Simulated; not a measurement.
# MgZrO3: what a guessed cell relaxes into, part 2 of 3

The task: take a trial cell of MgZrO3 to zero force and stress.

DFT PBE, scalar-relativistic, plane waves, PAW. The steps go on from the part before.

## 3. Coarse relaxation

The input, input.yaml:

```yaml
crystal:
  lattice:
    - [4.22423201, 0.0, 0.0]
    - [-2.112116, 3.65829223, 0.0]
    - [0.0, 0.0, 4.4659021]
  atoms:
    - { symbol: Mg, position: [0.0, 0.0, 0.0] }
    - { symbol: Zr, position: [0.0, 0.0, 0.5] }
    - { symbol: O, position: [0.39417846, 0.0, 0.5] }
    - { symbol: O, position: [0.0, 0.39417846, 0.5] }
    - { symbol: O, position: [0.60582154, 0.60582154, 0.5] }
basis:
  ecutwfc: 420
kpoints:
  mp_grid: { grid: [6, 6, 4] }
hamiltonian:
  xc: pbe
scf:
  occupations: { method: gaussian, width: 0.1 }
  lower_state_search: "off"
output:
  forces: true
  stress: true
  eigenvalues: true
relax:
  adjacent_minimum: "off"
  f_tol: 0.04
  max_steps: 70
  cell: { stress_tol: 0.4 }
```

Launch:

```sh
$ dft run input.yaml --threads 1 --pin off --max-ram 2560MiB --backend cpu --events-out ev --progress --plain --runs-dir out
```

The program printed:

```text
Warning: RAYON_NUM_THREADS=1 ignored (pool sized by the plan → 1); use --threads N
Engine: dft, x86_64-unknown-linux-gnu
Pseudopotentials: kind: paw
Pseudopotential: Mg, paw, valence charge 10, recommended cutoff 420 eV (normal), Mg.paw
Pseudopotential: Zr, paw, valence charge 12, recommended cutoff 420 eV (normal), Zr.paw
Pseudopotential: O, paw, valence charge 6, recommended cutoff 420 eV (normal), O.paw
Functional definition: PBE
  parameter kappa = 0.804
  parameter beta = 0.06672455060314922
  exchange = pbe_x(kappa = kappa, mu = beta*pi^2/3)
  correlation = pbe_c(beta = beta)
Crystal: 5 atoms, lattice volume = 69.014 Å³
Basis set: ecut = 420 eV, 1353 PW (Γ), exchange–correlation on 60×60×60 points (8 copies of the dense FFT grid, shifted against one another)
Bands: 25, of which v1, the nominal top of the filled ones, is band 20 counted from 1 (19 counted from 0)
Symmetry: 12 space group operations
Space group: P-62m (ITA 189), of the structure as read, at distance tolerance 4.1e-5 Å
k-points: 21 of 144 (time reversal used)
Non-local potential: Mg, projectors of the file, l = 0: 3, l = 1: 2, l = 2: 1
Non-local potential: Zr, projectors of the file, l = 0: 3, l = 1: 2, l = 2: 2, l = 3: 2
Non-local potential: O, projectors of the file, l = 0: 2, l = 1: 2, l = 2: 1
PAW form: soft (Blöchl's): semilocal exchange-correlation on the pseudo side does not see the compensation charge
PAW one-centre angular grid: Mg, 110 points (default); XC on 64 Gauss nodes
PAW one-centre angular grid: Zr, 590 points (default); XC on 64 Gauss nodes
PAW one-centre angular grid: O, 110 points (default); XC on 64 Gauss nodes
Initial density: superposition of atomic densities (neutral atoms: chi_scale 0, normalization atom), corrected by the library's trained network
Initial wavefunctions: pseudopotential atomic-orbital guess
Functional: x = pbe(κ = 0.804, μ = 0.2195149727645171), c = pbe(β = 0.06672455060314922)
SCF iter   1: F=—  HF=-7798.472479 eV  |F-HF|=—  |Δ(HF+E_count)|=         —  Δρ=2.92e-2  dr2=6.16e-1  ethr=1.77e-3  ⟨swp⟩=5.7  Hψ=2515  notcnv=0
preconditioner: auto → LDOS  [insulator: Δε(μ)=0.294 eV  Ē_g=9.737 eV  σ=0.100 eV  W_gap=0.73  n_scr=20 (ndim 8)  ℏωp=21.9 eV  f_vac=0.025  D(μ)=1.74/eV (n_scr^D=8)  ε∞_Penn≈6.1  β→1.0]
SCF iter   2: F=—  HF=-7798.423970 eV  |F-HF|=—  |Δ(HF+E_count)|=   4.85e-2  Δρ=1.82e-2  dr2=2.45e-1  ethr=1.54e-3  ⟨swp⟩=3.0  Hψ=1235  notcnv=0  defer=10
SCF iter   3: F=—  HF=-7798.355441 eV  |F-HF|=—  |Δ(HF+E_count)|=   6.85e-2  Δρ=3.36e-3  dr2=5.92e-3  ethr=6.14e-4  ⟨swp⟩=2.2  Hψ=989  notcnv=0  defer=10
SCF iter   4: F=—  HF=-7798.355170 eV  |F-HF|=—  |Δ(HF+E_count)|=   2.71e-4  Δρ=5.39e-4  dr2=1.30e-4  ethr=1.48e-5  ⟨swp⟩=2.0  Hψ=832  notcnv=0  defer=10
SCF iter   5: F=—  HF=-7798.355264 eV  |F-HF|=—  |Δ(HF+E_count)|=   9.45e-5  Δρ=9.25e-5  dr2=4.82e-6  ethr=3.25e-7  ⟨swp⟩=2.0  Hψ=887  notcnv=0  defer=10
SCF iter   6: F=—  HF=-7798.355298 eV  |F-HF|=—  |Δ(HF+E_count)|=   3.38e-5  Δρ=1.91e-5  dr2=1.81e-7  ethr=1.21e-8  ⟨swp⟩=2.0  Hψ=941  notcnv=0  defer=10
SCF iter   7: F=-7798.355298 eV  HF=-7798.355298 eV  |F-HF|=5.20e-9  |Δ(HF+E_count)|=   1.90e-7  Δρ=3.33e-6  dr2=5.38e-9  ethr=2.50e-10  ⟨swp⟩=8.0  Hψ=2464  notcnv=0
SCF 1 converged in 7 iterations: F = -7798.355298 eV  dr2 = 5.38e-9
relax step   1: F+E_penalty+E_count = -7798.35529819 eV  Δ(F+E_penalty+E_count) = +0.000e0 eV  max|allowed force component| = 9.843e0 eV/Å  Δτ_max = 0.0000 Å  P = +73.464 GPa  Ω = 69.014 Å³  (7 SCF iters, dr2 threshold 1.00e-7 eV, accepted)
Crystal: 5 atoms, lattice volume = 78.719 Å³
Basis set: ecut = 420 eV, 1545 PW (Γ), exchange–correlation on 60×60×60 points (8 copies of the dense FFT grid, shifted against one another)
Initial density: handed on by an earlier stage of this run
Initial wavefunctions: those handed on with the density
iter 1 solved again at ethr=1.61e-3 eV; its pass at ethr=3.10e-3 eV (dr2=6.42e-1 eV) is discarded
SCF iter   1: F=—  HF=-7802.735385 eV  |F-HF|=—  |Δ(HF+E_count)|=         —  Δρ=2.14e-2  dr2=6.44e-1  ethr=1.61e-3  ⟨swp⟩=1.0  Hψ=3055  notcnv=0
preconditioner: auto → LDOS  [insulator: Δε(μ)=0.154 eV  Ē_g=9.199 eV  σ=0.100 eV  W_gap=0.71  n_scr=20 (ndim 8)  ℏωp=20.5 eV  f_vac=0.185  D(μ)=2.67/eV (n_scr^D=20)  ε∞_Penn≈6.0  β→1.0]
SCF iter   2: F=—  HF=-7802.523510 eV  |F-HF|=—  |Δ(HF+E_count)|=   2.12e-1  Δρ=1.01e-2  dr2=8.15e-2  ethr=1.61e-3  ⟨swp⟩=3.1  Hψ=1084  notcnv=0  defer=1
SCF iter   3: F=—  HF=-7802.509733 eV  |F-HF|=—  |Δ(HF+E_count)|=   1.38e-2  Δρ=1.84e-3  dr2=3.25e-3  ethr=2.04e-4  ⟨swp⟩=2.0  Hψ=1043  notcnv=0  defer=7
SCF iter   4: F=—  HF=-7802.509666 eV  |F-HF|=—  |Δ(HF+E_count)|=   6.68e-5  Δρ=1.14e-3  dr2=1.00e-3  ethr=8.12e-6  ⟨swp⟩=2.2  Hψ=886  notcnv=0  defer=7
SCF iter   5: F=—  HF=-7802.509497 eV  |F-HF|=—  |Δ(HF+E_count)|=   1.69e-4  Δρ=1.73e-4  dr2=1.79e-5  ethr=2.50e-6  ⟨swp⟩=2.6  Hψ=788  notcnv=0  defer=7
SCF iter   6: F=—  HF=-7802.509877 eV  |F-HF|=—  |Δ(HF+E_count)|=   3.80e-4  Δρ=2.84e-5  dr2=3.85e-7  ethr=1.25e-9  ⟨swp⟩=6.0  Hψ=2885  notcnv=0
SCF iter   7: F=-7802.509877 eV  HF=-7802.509877 eV  |F-HF|=4.50e-9  |Δ(HF+E_count)|=   3.11e-7  Δρ=4.54e-6  dr2=8.30e-9  ethr=9.62e-10  ⟨swp⟩=3.0  Hψ=1832  notcnv=0
SCF 2 converged in 7 iterations: F = -7802.509877 eV  dr2 = 8.30e-9
relax step   2: F+E_penalty+E_count = -7802.50987696 eV  Δ(F+E_penalty+E_count) = -4.155e0 eV  max|allowed force component| = 3.564e0 eV/Å  Δτ_max = 0.0573 Å  P = +32.216 GPa  Ω = 78.719 Å³  energy of the carried Pulay correction = -3.072e-2 eV  (7 SCF iters, dr2 threshold 5.00e-7 eV, accepted)
Crystal: 5 atoms, lattice volume = 85.497 Å³
Basis set: ecut = 420 eV, 1667 PW (Γ), exchange–correlation on 60×60×60 points (8 copies of the dense FFT grid, shifted against one another)
iter 1 solved again at ethr=6.81e-4 eV; its pass at ethr=3.10e-3 eV (dr2=2.73e-1 eV) is discarded
SCF iter   1: F=—  HF=-7803.909795 eV  |F-HF|=—  |Δ(HF+E_count)|=         —  Δρ=1.35e-2  dr2=2.75e-1  ethr=6.81e-4  ⟨swp⟩=1.3  Hψ=2893  notcnv=0
preconditioner: auto → LDOS  [metal: Δε(μ)=0.020 eV  Ē_g=8.858 eV  σ=0.100 eV  W_gap=0.11  n_scr=20 (ndim 8)  ℏωp=19.7 eV  f_vac=0.189  D(μ)=5.57/eV (n_scr^D=58)  β→1.0]
SCF iter   2: F=—  HF=-7803.821895 eV  |F-HF|=—  |Δ(HF+E_count)|=   8.79e-2  Δρ=5.12e-3  dr2=2.32e-2  ethr=6.81e-4  ⟨swp⟩=2.1  Hψ=854  notcnv=0
SCF iter   3: F=—  HF=-7803.828447 eV  |F-HF|=—  |Δ(HF+E_count)|=   6.55e-3  Δρ=1.86e-3  dr2=2.24e-3  ethr=5.79e-5  ⟨swp⟩=2.3  Hψ=932  notcnv=0
SCF iter   4: F=—  HF=-7803.829242 eV  |F-HF|=—  |Δ(HF+E_count)|=   7.95e-4  Δρ=7.69e-4  dr2=8.27e-4  ethr=5.61e-6  ⟨swp⟩=2.0  Hψ=873  notcnv=0
SCF iter   5: F=—  HF=-7803.829148 eV  |F-HF|=—  |Δ(HF+E_count)|=   9.40e-5  Δρ=2.34e-4  dr2=5.35e-5  ethr=2.07e-6  ⟨swp⟩=2.2  Hψ=751  notcnv=0
SCF iter   6: F=—  HF=-7803.829874 eV  |F-HF|=—  |Δ(HF+E_count)|=   7.26e-4  Δρ=8.32e-5  dr2=5.46e-6  ethr=1.34e-7  ⟨swp⟩=2.0  Hψ=746  notcnv=0
SCF iter   7: F=—  HF=-7803.829873 eV  |F-HF|=—  |Δ(HF+E_count)|=   3.25e-7  Δρ=2.47e-5  dr2=5.61e-7  ethr=1.36e-8  ⟨swp⟩=2.4  Hψ=883  notcnv=0
SCF iter   8: F=-7803.829873 eV  HF=-7803.829874 eV  |F-HF|=1.99e-8  |Δ(HF+E_count)|=   8.52e-8  Δρ=6.23e-6  dr2=2.08e-8  ethr=1.25e-9  ⟨swp⟩=5.1  Hψ=2086  notcnv=0
SCF 3 converged in 8 iterations: F = -7803.829873 eV  dr2 = 2.08e-8
relax step   3: F+E_penalty+E_count = -7803.82987349 eV  Δ(F+E_penalty+E_count) = -1.320e0 eV  max|allowed force component| = 1.643e0 eV/Å  Δτ_max = 0.0372 Å  P = +15.685 GPa  Ω = 85.497 Å³  energy of the carried Pulay correction = -4.990e-2 eV  (8 SCF iters, dr2 threshold 5.00e-7 eV, accepted)
[... from here on, the SCF cycles and remarks between the steps are left out ...]
relax step   4: F+E_penalty+E_count = -7804.44142878 eV  Δ(F+E_penalty+E_count) = -6.116e-1 eV  max|allowed force component| = 9.148e-1 eV/Å  Δτ_max = 0.0377 Å  P = +5.462 GPa  Ω = 90.914 Å³  energy of the carried Pulay correction = -6.409e-2 eV  (9 SCF iters, dr2 threshold 5.00e-7 eV, accepted)
relax step   5: F+E_penalty+E_count = -7804.89338799 eV  Δ(F+E_penalty+E_count) = -4.520e-1 eV  max|allowed force component| = 1.285e0 eV/Å  Δτ_max = 0.0729 Å  P = +0.794 GPa  Ω = 91.927 Å³  energy of the carried Pulay correction = -6.664e-2 eV  (8 SCF iters, dr2 threshold 5.00e-7 eV, accepted)
relax step   6: F+E_penalty+E_count = -7805.47134796 eV  Δ(F+E_penalty+E_count) = -5.780e-1 eV  max|allowed force component| = 1.019e0 eV/Å  Δτ_max = 0.1213 Å  P = -2.173 GPa  Ω = 90.499 Å³  energy of the carried Pulay correction = -6.303e-2 eV  (8 SCF iters, dr2 threshold 5.00e-7 eV, accepted)
relax step   7: F+E_penalty+E_count = -7805.30939689 eV  Δ(F+E_penalty+E_count) = +1.620e-1 eV  max|allowed force component| = 1.176e0 eV/Å  Δτ_max = 0.1931 Å  P = +6.816 GPa  Ω = 85.471 Å³  energy of the carried Pulay correction = -4.983e-2 eV  (7 SCF iters, dr2 threshold 5.00e-7 eV, rejected (line search))
relax step   8: F+E_penalty+E_count = -7805.69078302 eV  Δ(F+E_penalty+E_count) = -2.194e-1 eV  max|allowed force component| = 2.256e-1 eV/Å  Δτ_max = 0.0966 Å  P = +0.046 GPa  Ω = 87.471 Å³  energy of the carried Pulay correction = -5.518e-2 eV  (8 SCF iters, accepted)
relax step   9: F+E_penalty+E_count = -7805.70006563 eV  Δ(F+E_penalty+E_count) = -9.283e-3 eV  max|allowed force component| = 2.082e-3 eV/Å  Δτ_max = 0.0238 Å  P = +0.038 GPa  Ω = 87.486 Å³  energy of the carried Pulay correction = -5.522e-2 eV  (6 SCF iters, dr2 threshold 5.00e-7 eV, accepted)
relax step  10: F+E_penalty+E_count = -7806.19631274 eV  Δ(F+E_penalty+E_count) = -4.962e-1 eV  max|allowed force component| = 2.103e-3 eV/Å  Δτ_max = 0.0000 Å  P = +5.588 GPa  Ω = 87.486 Å³  stress off target by 1.23e1 GPa  SCF on the basis re-selected at this cell (its energy is not comparable with the rows above)  (8 SCF iters)
relax step  11: F+E_penalty+E_count = -7806.36109832 eV  Δ(F+E_penalty+E_count) = -1.648e-1 eV  max|allowed force component| = 1.727e-3 eV/Å  Δτ_max = 0.0000 Å  P = +3.480 GPa  Ω = 90.520 Å³  energy of the carried Pulay correction = -9.595e-3 eV  (7 SCF iters, dr2 threshold 5.00e-7 eV, accepted)
relax step  12: F+E_penalty+E_count = -7806.47975705 eV  Δ(F+E_penalty+E_count) = -1.187e-1 eV  max|allowed force component| = 1.290e-3 eV/Å  Δτ_max = 0.0000 Å  P = +1.182 GPa  Ω = 94.507 Å³  energy of the carried Pulay correction = -2.653e-2 eV  (7 SCF iters, dr2 threshold 5.00e-7 eV, accepted)
relax step  13: F+E_penalty+E_count = -7806.50525294 eV  Δ(F+E_penalty+E_count) = -2.550e-2 eV  max|allowed force component| = 4.003e-3 eV/Å  Δτ_max = 0.0006 Å  P = +0.341 GPa  Ω = 97.281 Å³  energy of the carried Pulay correction = -4.226e-2 eV  (7 SCF iters, dr2 threshold 5.00e-7 eV, accepted)
relax step  14: F+E_penalty+E_count = -7806.58335393 eV  Δ(F+E_penalty+E_count) = -7.810e-2 eV  max|allowed force component| = 4.006e-3 eV/Å  Δτ_max = 0.0000 Å  P = +0.849 GPa  Ω = 97.281 Å³  stress off target by 2.00e0 GPa  SCF on the basis re-selected at this cell (its energy is not comparable with the rows above)  (7 SCF iters)
relax step  15: F+E_penalty+E_count = -7806.59318662 eV  Δ(F+E_penalty+E_count) = -9.833e-3 eV  max|allowed force component| = 1.074e-3 eV/Å  Δτ_max = 0.0003 Å  P = +0.015 GPa  Ω = 99.608 Å³  energy of the carried Pulay correction = -6.491e-3 eV  (7 SCF iters, dr2 threshold 5.00e-7 eV, accepted)
relax step  16: F+E_penalty+E_count = -7806.59141735 eV  Δ(F+E_penalty+E_count) = +1.769e-3 eV  max|allowed force component| = 2.517e-5 eV/Å  Δτ_max = 0.0001 Å  P = -0.067 GPa  Ω = 100.510 Å³  energy of the carried Pulay correction = -9.460e-3 eV  (6 SCF iters, dr2 threshold 5.00e-7 eV, accepted)
iter 1 solved again at ethr=8.84e-8 eV; its pass at ethr=3.10e-3 eV (dr2=3.54e-5 eV) is discarded
SCF iter   1: F=—  HF=-7806.602360 eV  |F-HF|=—  |Δ(HF+E_count)|=         —  Δρ=3.55e-4  dr2=1.92e-5  ethr=8.84e-8  ⟨swp⟩=3.0  Hψ=3696  notcnv=0
preconditioner: auto → LDOS  [metal: Δε(μ)=0.093 eV  Ē_g=8.827 eV  σ=0.100 eV  W_gap=0.48  n_scr=22 (ndim 8)  ℏωp=18.1 eV  f_vac=0.135  D(μ)=1.95/eV (n_scr^D=8)  β→1.0]
SCF iter   2: F=—  HF=-7806.602998 eV  |F-HF|=—  |Δ(HF+E_count)|=   6.38e-4  Δρ=1.42e-4  dr2=1.69e-5  ethr=4.81e-8  ⟨swp⟩=2.0  Hψ=777  notcnv=0
SCF iter   3: F=—  HF=-7806.602992 eV  |F-HF|=—  |Δ(HF+E_count)|=   6.29e-6  Δρ=2.98e-5  dr2=7.67e-7  ethr=4.23e-8  ⟨swp⟩=2.0  Hψ=707  notcnv=0
SCF iter   4: F=—  HF=-7806.602994 eV  |F-HF|=—  |Δ(HF+E_count)|=   2.62e-6  Δρ=4.52e-6  dr2=2.05e-8  ethr=1.92e-9  ⟨swp⟩=2.0  Hψ=736  notcnv=0
SCF iter   5: F=—  HF=-7806.602994 eV  |F-HF|=—  |Δ(HF+E_count)|=   2.18e-8  Δρ=1.85e-6  dr2=4.85e-9  ethr=8.00e-12  ⟨swp⟩=4.5  Hψ=1894  notcnv=0
SCF iter   6: F=-7806.602994 eV  HF=-7806.602994 eV  |F-HF|=3.46e-11  |Δ(HF+E_count)|=  6.90e-10  Δρ=5.39e-7  dr2=3.57e-10  ethr=8.00e-12  ⟨swp⟩=4.0  Hψ=1626  notcnv=0
SCF 17 converged in 6 iterations: F = -7806.602994 eV  dr2 = 3.57e-10
relax step  17: F+E_penalty+E_count = -7806.60299422 eV  Δ(F+E_penalty+E_count) = -1.158e-2 eV  max|allowed force component| = 2.484e-5 eV/Å  Δτ_max = 0.0000 Å  P = -0.007 GPa  Ω = 100.510 Å³  stress off target by 7.21e-2 GPa  SCF on the basis re-selected at this cell (its energy is not comparable with the rows above)  (6 SCF iters)
basis re-selected at this cell: Δ(F+E_penalty+E_count) = -1.158e-2 eV, ΔP = +0.060 GPa vs the last step (what re-selecting the basis moved, of the pressure what is left beyond the Pulay correction that the steps carried, after the strain that the cell walked since its last selection, with what the two solves' SCF thresholds leave and, on support functions, any second-order correction that the steps lacked; it is no measure of the basis error at this ecutwfc). This SCF's stress stands 7.21e-2 GPa from its target on what of the cell is left free (relax.cell.stress_tol is 4.00e-1 GPa) and its largest allowed force component is 2.48e-5 eV/Å (relax.f_tol is 4.00e-2 eV/Å): within both
SCF converged after 6 iterations
Free energy (F): -7806.602994 eV
Harris-Foulkes:  -7806.602994 eV  (|F-HF|=3.46e-11)
Internal energy: -7806.593222 eV  (E = F + TS)
E sigma→0 (E₀):  -7806.598108 eV
Entropy (-TS):   -0.009772 eV (-1.954 meV/atom)
Fermi energy:    4.662107 eV
--- Per-component energies (eV) ---
  E_band       = -648.944728
  E_kinetic    = 922.372266
  E_local      = -4835.272360  (includes V_loc(G=0)·N_el)
  E_nonlocal   = 318.492590
  E_hartree    = 1831.653008
  E_xc         = -407.852395
  E_vxc        = -505.161725  (∫ρ·V_xc dr)
  E_paw        = -3717.496167  (= ΣΔE_a)
  E_vpaw       = -212.688933  (= ΣTr[D̂ρ^β])
  E_aug_tail   = 0.006866  (compensation charges beyond the density's cutoff)
  E_ewald      = -1918.497031
  E_smearing   = -0.009772  (= −TS)
  E_closure    = -0.000000  (closes the sum)
  Σ components = -7806.602994   (vs F -7806.602994, Δ=0.00e0)
--- Forces (eV/Å), atoms counted from 1 ---
  atom   1  Mg    -0.00000000     0.00000000    -0.00000000
  atom   2  Zr    -0.00000000     0.00000000    -0.00000000
  atom   3  O     -0.00002484     0.00000000    -0.00000000
  atom   4  O      0.00001242    -0.00002151     0.00000000
  atom   5  O      0.00001242     0.00002151    -0.00000000
  max |Σ_I F_I| component: 1.36e-20 eV/Å
--- Stress (GPa, compression-positive) ---
       -0.046830       0.000000      -0.000000
        0.000000      -0.046830       0.000000
       -0.000000       0.000000       0.072128
  P = ⅓ Tr σ = -0.0072 GPa (-0.072 kbar)
--- Band table (eV; the first three rows and the last of 21) ---
  k-point 0: bands = ["-71.7976", "-44.2425", "-38.5777", "-38.5777", "-38.5259", "-22.4078", "-22.3013", "-22.3013", "-15.0927", "-12.1160", "-12.1160", "-1.9525", "0.2125", "0.5797", "0.5797", "1.5104", "3.0396", "3.0396", "3.8221", "6.0290", "6.0290", "6.5461", "6.5461", "7.0282", "7.1355"]
  k-point 1: bands = ["-71.7976", "-44.2425", "-38.5777", "-38.5777", "-38.5259", "-22.4081", "-22.3013", "-22.3013", "-15.0925", "-12.1160", "-12.1160", "-1.9519", "0.0406", "0.5805", "0.5805", "2.0373", "3.0371", "3.0371", "3.8220", "5.1960", "6.0292", "6.0292", "6.5003", "6.5003", "9.0028"]
  k-point 2: bands = ["-71.7976", "-44.2425", "-38.5777", "-38.5777", "-38.5258", "-22.4085", "-22.3013", "-22.3013", "-15.0924", "-12.1160", "-12.1160", "-1.9515", "-0.0816", "0.5809", "0.5809", "2.8516", "3.0340", "3.0340", "3.8214", "3.9668", "6.0284", "6.0284", "6.4567", "6.4567", "9.3411"]
  k-point 20: bands = ["-71.7976", "-44.2377", "-38.5780", "-38.5780", "-38.5258", "-22.5144", "-22.5144", "-22.3992", "-13.0667", "-13.0667", "-12.0237", "-0.4638", "-0.4460", "-0.4460", "0.8130", "0.8130", "2.6559", "2.6559", "2.7715", "4.6134", "4.7177", "4.8199", "6.6790", "6.6790", "8.5893"]
--- Relaxed structure (14 steps of the walk, 13 accepted, 3 SCFs on fresh bases) ---
  F+E_penalty+E_count = -7806.60299422 eV   max|allowed force component| = 2.484e-5 eV/Å   (the final SCF, on the basis selected at the relaxed cell)
  cell:  # Å, volume = 100.5102 Å³
    - [4.292277126027816, -2.9332519283629236e-9, -2.2791316178533256e-26]
    - [-2.146138560473637, 3.717221032689575, 2.888274931308677e-17]
    - [5.780222367150194e-33, 3.525894669231477e-17, 6.29947024315746]
  atoms:
    - { symbol: Mg, position: [4.86391403173066e-19, 2.2775910636399355e-18, 5.9706946320790375e-34] }
    - { symbol: Zr, position: [4.863914031730646e-19, 2.2775910636399398e-18, 0.4999999999999999] }
    - { symbol: O, position: [0.5000006927232266, -8.880797467372083e-18, 0.4999999999999999] }
    - { symbol: O, position: [-5.788247555892234e-17, 0.5000006927232266, 0.4999999999999999] }
    - { symbol: O, position: [0.4999993072767733, 0.4999993072767733, 0.4999999999999999] }
```

Run time: 35 s. Hardware: 1 thread of AMD EPYC 9R45 (Zen 5), shared host; peak memory 0.42 GiB.

Step by step:

```
step  E - E(step 1) (eV/cell)  largest force component (eV/Å)  pressure (GPa)  volume (Å³)
   1                   0.0000                          9.8429           73.46        69.01
   2                  -4.1546                          3.5637           32.22        78.72
   3                  -5.4746                          1.6433           15.68        85.50
   4                  -6.0861                          0.9148            5.46        90.91
   5                  -6.5381                          1.2854            0.79        91.93
   6                  -7.1160                          1.0192           -2.17        90.50
   7                  -6.9541                          1.1763            6.82        85.47
   8                  -7.3355                          0.2256            0.05        87.47
   9                  -7.3448                          0.0021            0.04        87.49
  10                  -7.8410                          0.0021            5.59        87.49
  11                  -8.0058                          0.0017            3.48        90.52
  12                  -8.1245                          0.0013            1.18        94.51
  13                  -8.1500                          0.0040            0.34        97.28
  14                  -8.2281                          0.0040            0.85        97.28
  15                  -8.2379                          0.0011            0.01        99.61
  16                  -8.2361                          0.0000           -0.07       100.51
  17                  -8.2477                          0.0000           -0.01       100.51
```

Step 1 is the start. Steps 10, 14, 17 each repeat the geometry before them on a plane-wave basis chosen anew, so the energy can jump there without any move. Step 7 was tried and not accepted. The walk judges its steps with a correction for the finite basis (Pulay term) that this column leaves out, so accepted steps can climb here and lower ones be refused.

|  | before | after | change |
| --- | --- | --- | --- |
| a (Å) | 4.224 | 4.292 | +1.6 % |
| b (Å) | 4.224 | 4.292 | +1.6 % |
| c (Å) | 4.466 | 6.299 | +41.1 % |
| volume (Å³/atom) | 13.80 | 20.10 | +45.6 % |
| shortest distance (Å) | 1.665 | 2.146 | +28.9 % |
| space group (0.01 Å) | P-62m | P6/mmm | changed |

## 4. Spin check on a coarse mesh

The input, input.yaml:

```yaml
crystal:
  lattice:
    - [4.292277126, 0.0, 0.0]
    - [-2.146138563, 3.7172210312, 0.0]
    - [0.0, 0.0, 6.2994702432]
  atoms:
    - { symbol: Mg, position: [0.0, 0.0, 0.0] }
    - { symbol: Zr, position: [0.0, 0.0, 0.5], spin: 1.0 }
    - { symbol: O, position: [0.5, 0.0, 0.5] }
    - { symbol: O, position: [0.0, 0.5, 0.5] }
    - { symbol: O, position: [0.5, 0.5, 0.5] }
basis:
  ecutwfc: 420
kpoints:
  mp_grid: { grid: [6, 6, 4] }
hamiltonian:
  xc: pbe
scf:
  occupations: { method: gaussian, width: 0.1 }
  lower_state_search: "off"
output:
  forces: true
  stress: true
  eigenvalues: true
  populations: true
magnetization:
  spin_polarized: true
```

Launch:

```sh
$ dft run input.yaml --threads 1 --pin off --max-ram 2560MiB --backend cpu --events-out ev --progress --plain --runs-dir out
```

The program printed, shortened:

```text
[...]
SCF converged after 17 iterations
Magnetization: 0.0434 μB (20.0217 up, 19.9783 down)
Absolute magnetization: 0.0619 μB (∫|ρ↑−ρ↓|, with the PAW one-centre terms)
Spin contamination: 0.0004 ħ² per cell (⟨S²⟩ above its minimum at these occupations)
[...]
        0.000000      -0.044090       0.000000
        0.000000       0.000000       0.075601
  P = ⅓ Tr σ = -0.0042 GPa (-0.042 kbar)
--- Band table (eV; the first three rows and the last of 42) ---
[... band rows left out ...]
[...]
--- Löwdin populations: 5 sites ---
  site symbol       q [e]    m [muB]
     0     Mg      9.4243    -0.0059
     1     Zr     11.1080     0.0509
     2      O      6.4323    -0.0013
     3      O      6.4323    -0.0013
     4      O      6.4323    -0.0013
  spilling = 0.004267 (of n_electrons = 40.000000)
```

It took 5.4 s on 1 thread of AMD EPYC 9R45 (Zen 5), shared host; peak memory 0.45 GiB.

Site by site:

| atom | Löwdin electrons |
| --- | --- |
| Mg1 | 9.42 |
| Zr2 | 11.11 |
| O3 | 6.43 |
| O4 | 6.43 |
| O5 | 6.43 |

The Löwdin counts miss 0.17 of the 40 electrons, which the atomic orbitals do not span, so they are no charges.

The same cell is solved with trial moments on Zr. The workflow keeps spin only above 0.25 μB on a site, so the next run goes without spin.

(Continued in part 3 of 3.)
